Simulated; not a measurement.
# CdCAs2: a single-point run

Wanted: a converged single-point run for CdCAs2, and a check of what comes out. The structure is shown as the input types it. The cell is built on a prototype (ordering on wurtzite) and needn't be the phase found in nature.

Computed with an electronic-structure code (density functional or hybrid calculation with the settings of its input, plane waves, unless a step's input says otherwise).

### Step 1. Starting point

The structure is trigonal, space group P3m1 (No. 156). The conventional cell has a = 3.035 Å, b = 3.035 Å, c = 9.248 Å, α = 90.00°, β = 90.00°, γ = 120.00°. Cd (site symmetry 3m) is surrounded by 6 Cd at 3.03 Å and 1 As at 3.09 Å. Around C (site symmetry 3m) lie 4 As at 1.98 Å. As (site symmetry 3m) has 3 C at 1.98 Å as nearest neighbours. Around As (site symmetry 3m) lie 1 C at 1.98 Å.

As a file:

```
Cd C As
1.0
     3.03472    0.00000    0.00000
    -1.51736    2.62815    0.00000
     0.00000    0.00000    9.24790
Cd C As
1 1 2
Direct
  0.33333 0.66667 0.08367
  0.66667 0.33333 0.51752
  0.33333 0.66667 0.41769
  0.66667 0.33333 0.73112
```

### Step 2. Running it

Contents of input.yaml:

```yaml
crystal:
  lattice:
    - [3.034723125, 0.0, 0.0]
    - [-1.5173615625, 2.6281473197, 0.0]
    - [0.0, 0.0, 9.2478951924]
  atoms:
    - { symbol: Cd, position: [0.3333333333, 0.6666666667, 0.0836712379] }
    - { symbol: C, position: [0.6666666667, 0.3333333333, 0.5175188555] }
    - { symbol: As, position: [0.3333333333, 0.6666666667, 0.4176921165] }
    - { symbol: As, position: [0.6666666667, 0.3333333333, 0.73111779] }
kpoints:
  mp_grid: { grid: [6, 6, 2] }
hamiltonian:
  xc: r2scan
scf:
  occupations: { method: methfessel_paxton, width: 1.5 }
  n_extra_bands: 5
output:
  forces: true
  stress: true
  eigenvalues: true
```

Run with:

```console
$ dft run input.yaml --threads 4 --pin off --max-ram 3686MiB --backend cpu --events-out ev --progress --plain --runs-dir out
```

The program printed (excerpt; [...] marks lines left out):

```text
Warning: RAYON_NUM_THREADS=4 ignored (pool sized by the plan → 4); use --threads N
scf.n_extra_bands = 5 over 27 filled bands (N_el = 54.0): the run solves 32 bands
[...]
Pseudopotentials: kind: paw
Pseudopotential: Cd, paw, valence charge 20, recommended cutoff 500 eV (meta_gga), Cd.paw
Pseudopotential: C, paw, valence charge 4, recommended cutoff 500 eV (meta_gga), C.paw
Pseudopotential: As, paw, valence charge 15, recommended cutoff 500 eV (meta_gga), As.paw
Functional definition: r2SCAN
[...]
Crystal: 4 atoms, lattice volume = 73.758 Å³
Basis set: ecut = 500 eV, 1929 PW (Γ), exchange–correlation on 96×96×288 points (64 copies of the dense FFT grid, shifted against one another)
Bands: 32, of which v1, the nominal top of the filled ones, is band 27 counted from 1 (26 counted from 0)
Symmetry: 6 space group operations
Space group: P3m1 (ITA 156), of the structure as read, at distance tolerance 4.2e-5 Å
k-points: 14 of 72 (time reversal used)
[...]
SCF iter   1: F=—  HF=-18246.970841 eV  |F-HF|=—  |Δ(HF+E_count)|=         —  Δρ=7.08e-3  dr2=1.24e-1  dr2_τ=1.06e-1  ethr=1.77e-3  ⟨swp⟩=5.0  Hψ=1525  notcnv=0
[...]
SCF iter  10: F=-18246.993727 eV  HF=-18246.993727 eV  |F-HF|=1.70e-8  |Δ(HF+E_count)|=   3.57e-9  S|Δr|=    0.00e0  Δρ=3.89e-6  dr2=2.81e-8  dr2_τ=8.86e-10  ethr=1.85e-10  ⟨swp⟩=4.1  Hψ=1465  notcnv=0
[...]
SCF converged after 10 iterations
Stability not checked: this state was not tested for a lower state beside it, because cold or Methfessel-Paxton smearing, or corrected tetrahedra, fill the levels in a way that the test cannot read (fill_not_monotonic; see scf.lower_state_search)
Free energy (F): -18246.993727 eV
[...]
E sigma→0 (E₀):  -18247.033936 eV
Entropy (-TS):   0.160833 eV (40.208 meV/atom)
Fermi energy:    11.467482 eV
[...]
--- Forces (eV/Å), atoms counted from 1 ---
  atom   1  Cd     0.00000000     0.00000000    -0.04346389
  atom   2  C      0.00000000     0.00000000     0.00578128
  atom   3  As     0.00000000     0.00000000     0.14322959
  atom   4  As     0.00000000     0.00000000    -0.10552492
[...]
--- Stress (GPa, compression-positive) ---
        0.238006      -0.000000       0.000000
       -0.000000       0.238006      -0.000000
        0.000000      -0.000000       0.241563
  P = ⅓ Tr σ = 0.2392 GPa (2.392 kbar)
--- Band table (eV; the first three rows and the last of 14) ---
[...]
```

It took 5.4 s on 4 threads of an x86-64 CPU, shared host; peak memory 0.54 GiB.

### Step 3. Can this be trusted?

The program finished normally. Convergence says nothing about whether the input makes sense.

The suspect setting: scf.occupations.width is 1.5. The width is far wider than usual, so occupations near the Fermi level are blurred and the entropy term grows.

The test: set scf.occupations.width to 0.05.

### Step 4. A check with that setting changed

Changes to input.yaml since step 2:

```diff
@@ -15,3 +15,3 @@
 scf:
-  occupations: { method: methfessel_paxton, width: 1.5 }
+  occupations: { method: methfessel_paxton, width: 0.05 }
   n_extra_bands: 5
```

Run with:

```console
$ dft run input.yaml --threads 4 --pin off --max-ram 3686MiB --backend cpu --events-out ev --progress --plain --runs-dir out
```

Excerpt of the output:

```text
[...]
Basis set: ecut = 500 eV, 1929 PW (Γ), exchange–correlation on 96×96×288 points (64 copies of the dense FFT grid, shifted against one another)
[...]
k-points: 14 of 72 (time reversal used)
[...]
SCF iter   1: F=—  HF=-18246.983365 eV  |F-HF|=—  |Δ(HF+E_count)|=         —  Δρ=6.96e-3  dr2=9.79e-2  dr2_τ=1.06e-1  ethr=1.77e-3  ⟨swp⟩=6.1  Hψ=1668  notcnv=0
preconditioner: auto → Resta (q_TF=auto, 2.590 Å⁻¹)  ε∞=4.8  [insulator: Δε(μ)=0.047 eV  Ē_g=11.252 eV  σ=0.050 eV  W_gap=0.68  n_scr=24 (ndim 8)  ℏωp=22.0 eV  f_vac=0.005  D(μ)=7.65/eV (n_scr^D=96)  ε∞_Penn≈4.8]
SCF iter   2: F=—  HF=-18247.009197 eV  |F-HF|=—  |Δ(HF+E_count)|=   2.58e-2  S|Δr|=    0.00e0  Δρ=3.50e-3  dr2=1.08e-2  dr2_τ=6.62e-4  ethr=1.81e-4  ⟨swp⟩=2.8  Hψ=840  notcnv=0  defer=14
[...]
SCF iter   7: F=—  HF=-18247.009292 eV  |F-HF|=—  |Δ(HF+E_count)|=   5.97e-8  S|Δr|=    0.00e0  Δρ=1.12e-5  dr2=7.02e-8  dr2_τ=3.38e-9  ethr=1.85e-10  ⟨swp⟩=8.9  Hψ=1942  notcnv=0
SCF iter   8: F=-18247.009292 eV  HF=-18247.009292 eV  |F-HF|=3.34e-9  |Δ(HF+E_count)|=   2.25e-9  S|Δr|=    0.00e0  Δρ=4.08e-6  dr2=1.48e-8  dr2_τ=1.44e-9  ethr=1.30e-10  ⟨swp⟩=4.0  Hψ=1435  notcnv=0
[...]
SCF converged after 8 iterations
[...]
Free energy (F): -18247.009292 eV
[...]
E sigma→0 (E₀):  -18247.008692 eV
[...]
Fermi energy:    11.151822 eV
[...]
  P = ⅓ Tr σ = 0.6084 GPa (6.084 kbar)
[...]
```

Wall time 4.7 s (4 threads of an x86-64 CPU, shared host); peak memory 0.54 GiB.

```csv
run,ending,energy change,pressure (GPa),gap (eV),force (eV/Å),cycles,time
first try,converged,-6.3 meV/atom (σ→0),0.2,0.00,0.14,10,5.4 s
second try,converged,0,0.6,0.00,0.10,8,4.7 s
```

### Step 5. What came out

```
                           quantity                      value
                          first try   converged, 10 SCF cycles
                 fault in the input      smearing far too wide
                         second try    converged, 8 SCF cycles
energy (zero set by the potentials)             -18247.0093 eV
                           pressure                   0.61 GPa
                    gap on the mesh  none (metal on this mesh)
                      largest force                 0.097 eV/Å
```

Both runs converge, but the first lies -6.3 meV/atom from the second (σ→0 energies, a poor extrapolation at such a width); on mending, the pressure goes from 0.2 to 0.6 GPa, the largest force goes from 0.14 to 0.10 eV/Å. The second, on usual settings, is the one to trust of the two, though its own convergence isn't tested here. The largest force in the second run is 0.097 eV/Å, so the atoms are not at their relaxed places.
